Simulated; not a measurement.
# Exchange and kinetic functionals tested on atomic densities: In³⁺, Pb³⁺, Ra²⁺, As¹⁵⁺, Hg⁺, Ca⁺

The task here is to estimate one member of a computed series from the others.

Program: a radial shooting solver on a logarithmic mesh, Libxc functionals. Level of theory: non-relativistic Kohn-Sham, LDA (Slater exchange, Perdew-Wang correlation), spin-polarised, spherical densities, point nucleus; open shells are filled with parallel spins first. These are calculated values, not measurements, unless marked.

**The atom as given**

| Property | Result |
| --- | --- |
| species | In³⁺ ([Kr] 4d10), Pb³⁺ ([Xe] 4f14 5d10 6s1), Ra²⁺ ([Rn]), As¹⁵⁺ ([Ar]), Hg⁺ ([Xe] 4f14 5d10 6s1), Ca⁺ ([Ar] 4s1) |

The first run:

Settings of this run:

```text
Z 49
configuration [Kr] 4d10
relativity non-relativistic
functional lda,pw
spin polarised
nucleus point
```

Among the steps run: In³⁺, [Kr] 4d10.

One table of the session follows, with a row left open; its other results are not shown here.

It belongs to the step «In³⁺, [Kr] 4d10». Sizes of the orbitals, from the radial functions (bohr):

```
level     <r>  outermost maximum (interpolated)  90 % within  nodes
   2s  0.1344                             0.114        0.207      1
   2p  0.1147                            0.0893        0.186      0
   3s       ?                                 ?            ?      ?
   3p  0.3534                             0.315        0.530      1
   3d  0.3246                             0.258        0.512      0
   4s  0.8780                             0.796         1.27      3
   4p  0.9335                             0.827         1.38      2
   4d   1.143                             0.924         1.78      1
```

**Question.** Estimate the row for 3s.

**Answer.** <r>: 0.3623; outermost maximum (interpolated): 0.328; 90 % within: 0.532; nodes: 2. In the column «<r>» it lies between 3p (0.3534) and 4s (0.8780).

Timing: 6 timed runs behind this needed 0.19 to 0.46 s of wall time each (median 0.38 s), on one thread (processor not recorded).
